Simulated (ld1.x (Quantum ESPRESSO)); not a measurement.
**Radium: generating and testing a TM potential**

Do these settings give a usable potential? It is generated, then checked for transferability, scattering, ghosts and hardness.

Program: ld1.x (Quantum ESPRESSO) 7.5. Reference atom: PBE, scalar-relativistic, spherical and spin-unpolarised. All values are calculated.

3 further runs of the same task are left out: 3 set aside as unsound or not needed.

### Step 1. Starting point

The settings as typed:

| Item | Value |
| --- | --- |
| element | radium (Ra, Z = 88) |
| type | norm-conserving Troullier–Martins (Kleinman–Bylander form) |
| frozen core | [Xe] 4f14 5d10 |
| valence charge | 10 |
| reference configuration | 6s2 6p6 6d0 7s1 7p0 (charge +1) |
| partial waves | 6s (bound): rc 3.15 bohr; 6p (bound): rc 3.90 bohr; 6d (bound, empty): rc 2.90 bohr |
| occupied shells without a wave | 7s |
| local potential | all-electron potential smoothed inside 3.45 bohr (lloc = -1) |
| core correction | Bessel-smoothed model core inside 2.25 bohr |

The outer shells as boxes (Hund's rule for the drawing; the calculation is spin-unpolarised):

```
[Xe] core
4f [↑↓][↑↓][↑↓][↑↓][↑↓][↑↓][↑↓]
5d [↑↓][↑↓][↑↓][↑↓][↑↓]
6s [↑↓]
6p [↑↓][↑↓][↑↓]
6d [  ][  ][  ][  ][  ]
7s [↑ ]
7p [  ][  ][  ]
```

### Step 2. The generation run

File Ra.in:

```
 &input
   title='Ra', zed=88., rel=1, dft='PBE', iswitch=3,
   config='[Rn] 6d0 7s1 7p0',
   nld=3, rlderiv=4.25, eminld=-5.0, emaxld=5.0, deld=0.02
 /
 &inputp
   pseudotype=2, tm=.true., lloc=-1, rcloc=3.45,
   nlcc=.true., new_core_ps=.true., rcore=2.25,
   file_pseudopw='Ra.UPF', file_wfcaegen='ae.wfc', file_wfcncgen='nc.wfc', file_beta='beta', file_chi='chi'
 /
3
6S  1  0   2.00   0.00  3.15  3.15  0.0
6P  2  1   6.00   0.00  3.90  3.90  0.0
6D  3  2   0.00   0.00  2.90  2.90  0.0
 &test
   configts(1)='6s2 6p6 6d0 7s1 7p0'
 /
```

The run is started by

```console
$ ld1.x < Ra.in > Ra.out
```

Output in Ra.out (without the banner and most projector matrices):

```text
     Program LD1 v.7.5
     --------------------------- All-electron run ----------------------------

     Ra
     scalar relativistic calculation

     atomic number is 88.00
     dft =PBE   lsd =0 sic =0 latt =0  beta=0.20 tr2=1.0E-14
     Exchange-correlation= PBE
                           (   1   4   3   4   0   0   0)
     mesh =1287 r(mesh) =  99.25211 a.u. xmin = -7.00 dx = 0.01250
     1 Ry =  13.60569312 eV, c = 137.03599908

     n l     nl                  e(Ry)          e(Ha)          e(eV)
     1 0     1S 1( 2.00)     -7662.2224     -3831.1112   -104249.8460
     2 0     2S 1( 2.00)     -1408.4669      -704.2334    -19163.1679
     2 1     2P 1( 6.00)     -1186.1933      -593.0966    -16138.9817
     3 0     3S 1( 2.00)      -349.6927      -174.8463     -4757.8115
     3 1     3P 1( 6.00)      -287.2814      -143.6407     -3908.6631
     4 0     4S 1( 2.00)       -86.1139       -43.0569     -1171.6389
     4 1     4P 1( 6.00)       -65.7036       -32.8518      -893.9435
     3 2     3D 1(10.00)      -229.5703      -114.7851     -3123.4627
     5 0     5S 1( 2.00)       -18.2409        -9.1205      -248.1805
     5 1     5P 1( 6.00)       -12.1525        -6.0762      -165.3429
     4 2     4D 1(10.00)       -43.9554       -21.9777      -598.0436
     6 0     6S 1( 2.00)        -2.9874        -1.4937       -40.6456
     5 2     5D 1(10.00)        -5.5063        -2.7531       -74.9169
     4 3     4F 1(14.00)       -20.4502       -10.2251      -278.2395
     6 1     6P 1( 6.00)        -1.6314        -0.8157       -22.1958
     6 2     6D 1( 0.00)        -0.4499        -0.2249        -6.1209
     7 0     7S 1( 1.00)        -0.5664        -0.2832        -7.7065
     7 1     7P 1( 0.00)        -0.3422        -0.1711        -4.6562

     final scf error:  7.7E-15 reached in  25 iterations

     Etot =  -49948.229465 Ry,  -24974.114732 Ha, -679580.282135 eV

     Ekin =   57794.265954 Ry,   28897.132977 Ha,  786331.046839 eV
     Encl = -125637.719640 Ry,  -62818.859820 Ha,-1709388.258088 eV
     Eh   =   18767.486976 Ry,    9383.743488 Ha,  255344.668481 eV
     Exc  =    -872.262755 Ry,    -436.131377 Ha,  -11867.739367 eV

     normalization and overlap integrals

     s(1S/1S) =  1.000000  <r> =   0.0145  <r2> =    0.0003  r(max) =   0.0087
     s(2S/2S) =  1.000000  <r> =   0.0612  <r2> =    0.0044  r(max) =   0.0516
     s(2P/2P) =  1.000000  <r> =   0.0564  <r2> =    0.0039  r(max) =   0.0438
     s(3S/3S) =  1.000000  <r> =   0.1578  <r2> =    0.0285  r(max) =   0.1455
     s(3P/3P) =  1.000000  <r> =   0.1611  <r2> =    0.0301  r(max) =   0.1474
     s(4S/4S) =  1.000000  <r> =   0.3438  <r2> =    0.1333  r(max) =   0.3239
     s(4P/4P) =  1.000000  <r> =   0.3687  <r2> =    0.1543  r(max) =   0.3448
     s(3D/3D) =  1.000000  <r> =   0.1463  <r2> =    0.0250  r(max) =   0.1207
     s(5S/5S) =  1.000000  <r> =   0.7314  <r2> =    0.5980  r(max) =   0.6857
     s(5P/5P) =  1.000000  <r> =   0.8255  <r2> =    0.7652  r(max) =   0.7673
     s(4D/4D) =  1.000000  <r> =   0.3842  <r2> =    0.1700  r(max) =   0.3491
     s(6S/6S) =  1.000000  <r> =   1.6723  <r2> =    3.1273  r(max) =   1.5260
     s(5D/5D) =  1.000000  <r> =   0.9956  <r2> =    1.1293  r(max) =   0.8804
     s(4F/4F) =  1.000000  <r> =   0.3877  <r2> =    0.1772  r(max) =   0.3081
     s(6P/6P) =  1.000000  <r> =   2.0822  <r2> =    4.8851  r(max) =   1.8407
     s(6D/6D) =  1.000000  <r> =   3.5711  <r2> =   14.8534  r(max) =   2.8156
     s(7S/7S) =  1.000000  <r> =   4.2983  <r2> =   20.6699  r(max) =   3.8006
     s(7P/7P) =  1.000000  <r> =   5.6965  <r2> =   36.2502  r(max) =   5.0666

     ------------------------ End of All-electron run ------------------------

     --------------------- Generating NC pseudopotential ---------------------

      Generating local potential from pseudized AE potential:
      Matching radius rcloc =   3.4500

      Local pseudo, rcloc= 3.482 Estimated cut-off energy=     1.94 Ry

      Computing core charge for nlcc:

       r > 2.28 : true rho core
      Core charge pseudized with two Bessel functions
      Integrated core pseudo-charge :   3.38

      Wfc   6S  rcut= 3.151  Using Troullier-Martins method

      Wfc   6P  rcut= 3.946  Using Troullier-Martins method

      Wfc   6D  rcut= 2.923  Using Troullier-Martins method

     ------------------- End of pseudopotential generation -------------------

     [... the all-electron block is printed once more ...]


     Computing logarithmic derivative in   4.22675

       Warning: n=1, l=0 expected 0 nodes, found 1
       Setting wfc to zero for this iteration
       (This warning will only be printed once per wavefunction)

       Warning: n=2, l=1 expected 0 nodes, found 1
       Setting wfc to zero for this iteration
       (This warning will only be printed once per wavefunction)

     Computing logarithmic derivative in   4.22675
     Computing the partial wave expansion
     R is outside the sphere for l=    0 j= 0.00
     R is outside the sphere for l=    1 j= 0.00
     R is outside the sphere for l=    2 j= 0.00

     ---------------------- Testing the pseudopotential ----------------------

     Ra
     scalar relativistic calculation

     atomic number is 88.00   valence charge is 10.00
     dft =PBE   lsd =0 sic =0 latt =0  beta=0.20 tr2=1.0E-14
     mesh =1287 r(mesh) =  99.25211 xmin = -7.00 dx = 0.01250

     n l     nl             e AE (Ry)        e PS (Ry)    De AE-PS (Ry)
     1 0     6S   1( 2.00)       -2.98740       -2.98740       -0.00000
     2 1     6P   1( 6.00)       -1.63136       -1.63136        0.00000
     3 2     6D   1( 0.00)       -0.44988       -0.44988       -0.00000
     2 0     7S   1( 1.00)       -0.56642       -0.68972        0.12330  !
     3 1     7P   1( 0.00)       -0.34223       -0.34761        0.00538  !

     eps = 8.5E-15  iter = 17

     Etot =  -49948.229465 Ry,  -24974.114732 Ha, -679580.282135 eV
     Etotps =   -52.555260 Ry,     -26.277630 Ha,    -715.050746 eV

     Ekin =      10.566976 Ry,       5.283488 Ha,     143.771030 eV
     Encl =     -84.743142 Ry,     -42.371571 Ha,   -1152.989186 eV
     Ehrt =      35.336876 Ry,      17.668438 Ha,     480.782693 eV
     Ecxc =     -10.098768 Ry,      -5.049384 Ha,    -137.400741 eV
     (Ecc =      -2.198058 Ry,      -1.099029 Ha,     -29.906101 eV)
     Epseu=      -3.617202 Ry,      -1.808601 Ha,     -49.214542 eV

     ---------------------- End of pseudopotential test ----------------------
```

It took 3.5 s on 1 thread, shared host. (Generation and the later configuration tests together.)

All-electron and pseudo partial waves u(r) = r·R(r), from the program's wave files:

| r (bohr) | 6p AE | 6p PS | 6d AE | 6d PS |
| --- | --- | --- | --- | --- |
| 0.195 | 0.0663 | 0.0228 | 0.0609 | 0.0010 |
| 0.390 | 0.0882 | 0.0884 | 0.0787 | 0.0075 |
| 0.585 | -0.3807 | 0.1888 | -0.1649 | 0.0243 |
| 0.780 | -0.3388 | 0.3114 | -0.2477 | 0.0549 |
| 0.975 | -0.0060 | 0.4412 | -0.1773 | 0.1005 |
| 1.170 | 0.3451 | 0.5627 | -0.0388 | 0.1603 |
| 1.365 | 0.6032 | 0.6622 | 0.1110 | 0.2308 |
| 1.560 | 0.7525 | 0.7301 | 0.2458 | 0.3068 |
| 1.755 | 0.8120 | 0.7621 | 0.3559 | 0.3813 |
| 1.950 | 0.8075 | 0.7592 | 0.4400 | 0.4480 |
| 2.145 | 0.7623 | 0.7268 | 0.5002 | 0.5016 |
| 2.340 | 0.6945 | 0.6726 | 0.5399 | 0.5398 |
| 2.535 | 0.6168 | 0.6053 | 0.5629 | 0.5628 |
| 2.730 | 0.5377 | 0.5325 | 0.5728 | 0.5728 |
| 2.925 | 0.4621 | 0.4602 | 0.5726 | 0.5726 |
| 3.120 | 0.3928 | 0.3923 | 0.5648 | 0.5648 |
| 3.315 | 0.3311 | 0.3310 | 0.5514 | 0.5514 |
| 3.510 | 0.2771 | 0.2771 | 0.5338 | 0.5338 |
| 3.705 | 0.2306 | 0.2306 | 0.5133 | 0.5133 |
| 3.900 | 0.1910 | 0.1910 | 0.4907 | 0.4907 |
| 4.095 | 0.1576 | 0.1576 | 0.4669 | 0.4669 |
| 4.290 | 0.1296 | 0.1296 | 0.4422 | 0.4422 |
| 4.485 | 0.1062 | 0.1062 | 0.4172 | 0.4172 |
| 4.680 | 0.0868 | 0.0868 | 0.3921 | 0.3921 |
| 4.875 | 0.0707 | 0.0707 | 0.3674 | 0.3674 |
| 5.070 | 0.0575 | 0.0575 | 0.3431 | 0.3431 |

### Step 3. Testing the new file in other configurations

File Ra.test.in:

```
 &input
   title='Ra', zed=88., rel=1, dft='PBE', iswitch=2,
   config='[Rn] 6d0 7s1 7p0'
 /
 &test
   file_pseudo='Ra.UPF', nconf=8,
   configts(1)='6s2 6p6 6d0 7s1 7p0',
   configts(2)='6s2 6p6 6d0 7s2 7p0',
   configts(3)='6s2 6p6 6d0 7s0 7p0',
   configts(4)='6s2 6p6 6d0 7s1.5 7p0',
   configts(5)='6s2 6p6 6d0 7s0 7p1',
   configts(6)='6s2 6p6 6d0.5 7s1.5 7p0',
   configts(7)='6s2 6p6 6d0 7s1 7p1',
   configts(8)='6s2 6p6 6d1 7s0 7p0'
 /
```

The run is started by

```console
$ ld1.x < Ra.test.in > Ra.test.out
```

Ra.test.out, the pseudopotential blocks, each with the warnings that came before it:

```text
     Warning: n=1, l=0 expected 0 nodes, found 1
     Warning: n=2, l=1 expected 0 nodes, found 1
     ---------------------- Testing the pseudopotential ----------------------

     Ra
     scalar relativistic calculation

     atomic number is 88.00   valence charge is 10.00
     dft =PBE   lsd =0 sic =0 latt =0  beta=0.20 tr2=1.0E-14
     mesh =1287 r(mesh) =  99.25211 xmin = -7.00 dx = 0.01250

     n l     nl             e AE (Ry)        e PS (Ry)    De AE-PS (Ry)
     1 0     6S   1( 2.00)       -2.98740       -2.98740       -0.00000
     2 1     6P   1( 6.00)       -1.63136       -1.63136        0.00000
     3 2     6D   1( 0.00)       -0.44988       -0.44988       -0.00000
     2 0     7S   1( 1.00)       -0.56642       -0.68972        0.12330  !
     3 1     7P   1( 0.00)       -0.34223       -0.34761        0.00538  !

     eps = 8.9E-15  iter = 17

     Etot =  -49948.229465 Ry,  -24974.114732 Ha, -679580.282135 eV
     Etotps =   -52.555260 Ry,     -26.277630 Ha,    -715.050745 eV

     Ekin =      10.566976 Ry,       5.283488 Ha,     143.771031 eV
     Encl =     -84.743142 Ry,     -42.371571 Ha,   -1152.989185 eV
     Ehrt =      35.336876 Ry,      17.668438 Ha,     480.782693 eV
     Ecxc =     -10.098768 Ry,      -5.049384 Ha,    -137.400741 eV
     (Ecc =      -2.198058 Ry,      -1.099029 Ha,     -29.906101 eV)
     Epseu=      -3.617202 Ry,      -1.808601 Ha,     -49.214542 eV

     ---------------------- End of pseudopotential test ----------------------

     ---------------------- Testing the pseudopotential ----------------------

     Ra
     [...]
     n l     nl             e AE (Ry)        e PS (Ry)    De AE-PS (Ry)
     1 0     6S   1( 2.00)       -2.56992       -2.49111       -0.07881  !
     2 1     6P   1( 6.00)       -1.21853       -1.15222       -0.06632  !
     3 2     6D   1( 0.00)       -0.09640       -0.05671       -0.03969  !
     2 0     7S   1( 2.00)       -0.24118       -0.28512        0.04395  !
     3 1     7P   1( 0.00)       -0.07414       -0.05010       -0.02404  !

     eps = 8.8E-15  iter = 21

     Etot =  -49948.629694 Ry,  -24974.314847 Ha, -679585.727525 eV
     Etotps =   -53.036411 Ry,     -26.518206 Ha,    -721.597136 eV
     dEtot_ae =      -0.400229 Ry
     dEtot_ps =      -0.481151 Ry,   Delta E=       0.080922 Ry

     [...]
     ---------------------- End of pseudopotential test ----------------------

     ---------------------- Testing the pseudopotential ----------------------

     Ra
     [...]
     n l     nl             e AE (Ry)        e PS (Ry)    De AE-PS (Ry)
     1 0     6S   1( 2.00)       -3.47235       -3.58799        0.11564  !
     2 1     6P   1( 6.00)       -2.10639       -2.19838        0.09199  !
     3 2     6D   1( 0.00)       -0.85801       -0.92030        0.06229  !
     2 0     7S   1( 0.00)       -0.92561       -1.17049        0.24487  !
     3 1     7P   1( 0.00)       -0.63317       -0.71044        0.07727  !

     eps = 3.8E-15  iter =  8

     Etot =  -49947.483654 Ry,  -24973.741827 Ha, -679570.134856 eV
     Etotps =   -51.631814 Ry,     -25.815907 Ha,    -702.486610 eV
     dEtot_ae =       0.745811 Ry
     dEtot_ps =       0.923447 Ry,   Delta E=      -0.177636 Ry

     [...]
     ---------------------- End of pseudopotential test ----------------------

     ---------------------- Testing the pseudopotential ----------------------

     Ra
     [...]
     n l     nl             e AE (Ry)        e PS (Ry)    De AE-PS (Ry)
     1 0     6S   1( 2.00)       -2.76908       -2.72587       -0.04321  !
     2 1     6P   1( 6.00)       -1.41592       -1.38019       -0.03573  !
     3 2     6D   1( 0.00)       -0.26505       -0.24226       -0.02279  !
     2 0     7S   1( 1.50)       -0.39858       -0.47803        0.07945  !
     3 1     7P   1( 0.00)       -0.20243       -0.18947       -0.01296  !

     eps = 3.9E-15  iter = 19

     Etot =  -49948.470269 Ry,  -24974.235134 Ha, -679583.558436 eV
     Etotps =   -52.846429 Ry,     -26.423214 Ha,    -719.012291 eV
     dEtot_ae =      -0.240804 Ry
     dEtot_ps =      -0.291168 Ry,   Delta E=       0.050365 Ry

     [...]
     ---------------------- End of pseudopotential test ----------------------

     ---------------------- Testing the pseudopotential ----------------------

     Ra
     [...]
     n l     nl             e AE (Ry)        e PS (Ry)    De AE-PS (Ry)
     1 0     6S   1( 2.00)       -3.08394       -3.17348        0.08955  !
     2 1     6P   1( 6.00)       -1.72288       -1.79032        0.06744  !
     3 2     6D   1( 0.00)       -0.51430       -0.55034        0.03604  !
     2 0     7S   1( 0.00)       -0.61904       -0.80012        0.18109  !
     3 1     7P   1( 1.00)       -0.39418       -0.41697        0.02279  !

     eps = 1.1E-15  iter = 13

     Etot =  -49948.004637 Ry,  -24974.002318 Ha, -679577.223196 eV
     Etotps =   -52.193303 Ry,     -26.096651 Ha,    -710.126062 eV
     dEtot_ae =       0.224828 Ry
     dEtot_ps =       0.361958 Ry,   Delta E=      -0.137130 Ry

     [...]
     ---------------------- End of pseudopotential test ----------------------

     ---------------------- Testing the pseudopotential ----------------------

     Ra
     [...]
     n l     nl             e AE (Ry)        e PS (Ry)    De AE-PS (Ry)
     1 0     6S   1( 2.00)       -2.55068       -2.51413       -0.03655  !
     2 1     6P   1( 6.00)       -1.20190       -1.16817       -0.03373  !
     3 2     6D   1( 0.50)       -0.08846       -0.06475       -0.02372  !
     2 0     7S   1( 1.50)       -0.23432       -0.29665        0.06232  !
     3 1     7P   1( 0.00)       -0.07231       -0.05781       -0.01450  !

     eps = 9.4E-16  iter = 18

     Etot =  -49948.557130 Ry,  -24974.278565 Ha, -679584.740251 eV
     Etotps =   -52.921368 Ry,     -26.460684 Ha,    -720.031899 eV
     dEtot_ae =      -0.327666 Ry
     dEtot_ps =      -0.366108 Ry,   Delta E=       0.038443 Ry

     [...]
     ---------------------- End of pseudopotential test ----------------------

     ---------------------- Testing the pseudopotential ----------------------

     Ra
     [...]
     n l     nl             e AE (Ry)        e PS (Ry)    De AE-PS (Ry)
     1 0     6S   1( 2.00)       -2.67208       -2.66302       -0.00906  !
     2 1     6P   1( 6.00)       -1.31710       -1.30709       -0.01002  !
     3 2     6D   1( 0.00)       -0.16180       -0.15173       -0.01007  !
     2 0     7S   1( 1.00)       -0.29543       -0.38895        0.09353  !
     3 1     7P   1( 1.00)       -0.11853       -0.10933       -0.00920  !

     eps = 8.2E-15  iter = 23

     Etot =  -49948.457627 Ry,  -24974.228813 Ha, -679583.386435 eV
     Etotps =   -52.779855 Ry,     -26.389927 Ha,    -718.106506 eV
     dEtot_ae =      -0.228162 Ry
     dEtot_ps =      -0.224594 Ry,   Delta E=      -0.003568 Ry

     [...]
     ---------------------- End of pseudopotential test ----------------------

     ---------------------- Testing the pseudopotential ----------------------

     Ra
     [...]
     n l     nl             e AE (Ry)        e PS (Ry)    De AE-PS (Ry)
     1 0     6S   1( 2.00)       -2.91289       -3.01794        0.10506  !
     2 1     6P   1( 6.00)       -1.56466       -1.64207        0.07741  !
     3 2     6D   1( 1.00)       -0.40653       -0.44768        0.04116  !
     2 0     7S   1( 0.00)       -0.53072       -0.68994        0.15922  !
     3 1     7P   1( 0.00)       -0.31751       -0.34946        0.03195  !

     eps = 2.3E-15  iter = 10

     Etot =  -49948.109350 Ry,  -24974.054675 Ha, -679578.647889 eV
     Etotps =   -52.308797 Ry,     -26.154399 Ha,    -711.697444 eV
     dEtot_ae =       0.120115 Ry
     dEtot_ps =       0.246463 Ry,   Delta E=      -0.126348 Ry

     [...]
     ---------------------- End of pseudopotential test ----------------------
```

The tests as a table, with energies relative to 6s2 6p6 6d0 7s1 7p0.

| valence configuration | charge | ΔE all-electron (eV) | error AE − PS (meV) |
| --- | --- | --- | --- |
| 6s2 6p6 6d0 7s2 7p0 | 0 | -5.445 | +1101 |
| 6s2 6p6 6d0 7s0 7p0 | +2 | 10.147 | -2417 |
| 6s2 6p6 6d0 7s1.5 7p0 | +0.5 | -3.276 | +685 |
| 6s2 6p6 6d0 7s0 7p1 | +1 | 3.059 | -1866 |
| 6s2 6p6 6d0.5 7s1.5 7p0 | 0 | -4.458 | +523 |
| 6s2 6p6 6d0 7s1 7p1 | 0 | -3.104 | -49 |
| 6s2 6p6 6d1 7s0 7p0 | +1 | 1.634 | -1719 |

### Step 4. Does it scatter like the atom?

Taken from the files of the generation run. The phase is arctan(r·u′/u) with u = r·R, unwrapped, with energies in Ry. A pole is an energy at which the radial function vanishes at the test radius. The pseudo phase is shifted by a multiple of π to meet the all-electron one at the reference energy. Levels narrower than the energy grid can be missing from the poles. n/a: a narrow level or a reset projector energy made the automatic matching unsafe. The last column is the largest difference on the grid between −1 and +1 Ry.

```tsv
channel	radius (bohr)	reference (Ry)	poles AE	poles PS	window around the reference with phases within 0.05 rad (Ry)	largest difference near zero (rad)
s	4.23	-2.99	0.30, 4.05	-0.27, 2.23	n/a	n/a
p	4.23	-1.63	-1.59, 1.20	-1.59, 1.01, 4.26	below -0.4	0.205
d	4.23	-0.45	-0.09, 2.70	-0.10, 2.42	below 0.8	0.220
```

Phases (rad) along the scan:

| E (Ry) | s AE | s PS | d AE | d PS |
| --- | --- | --- | --- | --- |
| -5.00 | 1.454 | 1.454 | 1.460 | 1.460 |
| -4.48 | 1.446 | 1.446 | 1.452 | 1.452 |
| -3.96 | 1.435 | 1.435 | 1.444 | 1.444 |
| -3.44 | 1.421 | 1.420 | 1.433 | 1.433 |
| -2.92 | -1.712 | -1.712 | 1.419 | 1.419 |
| -2.40 | -1.758 | -1.759 | 1.399 | 1.399 |
| -1.88 | -1.803 | -1.806 | 1.367 | 1.367 |
| -1.36 | -1.900 | -1.918 | 1.307 | 1.307 |
| -0.84 | -2.333 | -2.900 | 1.094 | 1.093 |
| -0.32 | -4.365 | -4.682 | -1.329 | -1.329 |
| 0.20 | -4.686 | -4.918 | -1.707 | -1.711 |
| 0.72 | -4.801 | -5.734 | -1.996 | -2.034 |
| 1.24 | -4.929 | -7.583 | -3.856 | -4.068 |
| 1.76 | -5.384 | -7.780 | -4.526 | -4.572 |
| 2.28 | -7.371 | -7.860 | -4.656 | -4.690 |
| 2.80 | -7.696 | -7.922 | -4.723 | -4.767 |
| 3.32 | -7.788 | -8.008 | -4.781 | -4.870 |
| 3.84 | -7.838 | -8.280 | -4.862 | -5.356 |
| 4.36 | -7.876 | -10.408 | -5.099 | -7.543 |
| 4.88 | -7.914 | -10.830 | -7.134 | -7.748 |

### Step 5. Plane-wave convergence, by spherical Bessel functions

This step uses the generator's waves and projectors in a separate script. Basis: spherical Bessel functions vanishing at 20 bohr, q² up to the cutoff; potential fixed at the reference.

All-electron valence levels (Ry): 6s -2.9874, 7s -0.5664, 6p -1.6314, 7p -0.3422, 6d -0.4499. The lowest levels of each channel (Ry) by cutoff; the last column sums, over occupied levels, occupation times the distance from the level at 400 Ry. A positive value at high cutoff is not a bound level.

| cutoff (Ry) | s #1 | s #2 | p #1 | p #2 | d #1 | f #1 | Σ f·Δε (mRy) |
| --- | --- | --- | --- | --- | --- | --- | --- |
| 8 | -2.9836 | -0.6861 | -1.6306 | -0.3469 | -0.4495 | -0.0958 | 15.7 |
| 10 | -2.9863 | -0.6890 | -1.6312 | -0.3475 | -0.4496 | -0.0959 | 3.6 |
| 12 | -2.9871 | -0.6896 | -1.6312 | -0.3476 | -0.4497 | -0.0959 | 1.4 |
| 15 | -2.9871 | -0.6897 | -1.6313 | -0.3476 | -0.4498 | -0.0959 | 0.8 |
| 18 | -2.9873 | -0.6897 | -1.6314 | -0.3476 | -0.4499 | -0.0959 | 0.3 |
| 21 | -2.9874 | -0.6897 | -1.6314 | -0.3476 | -0.4499 | -0.0959 | 0.1 |
| 400 | -2.9874 | -0.6897 | -1.6314 | -0.3476 | -0.4499 | -0.0959 | 0.0 |

The sum stays within 10 mRy from 10 Ry and within 1 mRy from 15 Ry. The sum leaves out empty levels, which can need more. Ghost test: no level below the all-electron spectrum of its channel (s, p, d, f tested).

### Step 6. Results

| quantity | value |
| --- | --- |
| cutoffs for 10 and 1 mRy, occupied levels | 10 Ry and 15 Ry |
| bound ghosts | none found |
| largest miss of a reference level | 1678 meV (7s) |
| largest test error (AE − PS) | -2417 meV, for 6s2 6p6 6d0 7s0 7p0 |
| largest phase difference near zero energy, channels read | 0.220 rad |

**Reading.** Already in the reference configuration the 7s level is off by 1678 meV; it has no partial wave or projector of its own. The worst unpolarised test, 6s2 6p6 6d0 7s0 7p0, is off by 2417 meV on 10.1 eV; by total energies transferability rates as poor. By its cutoff, 10 Ry for the looser tolerance, it is soft on the atom at that tolerance. The Bessel-basis test finds no level below the valence levels. In the s channel the atom's pole at 0.30 Ry sits lower, at -0.27 Ry, in the pseudo curve.
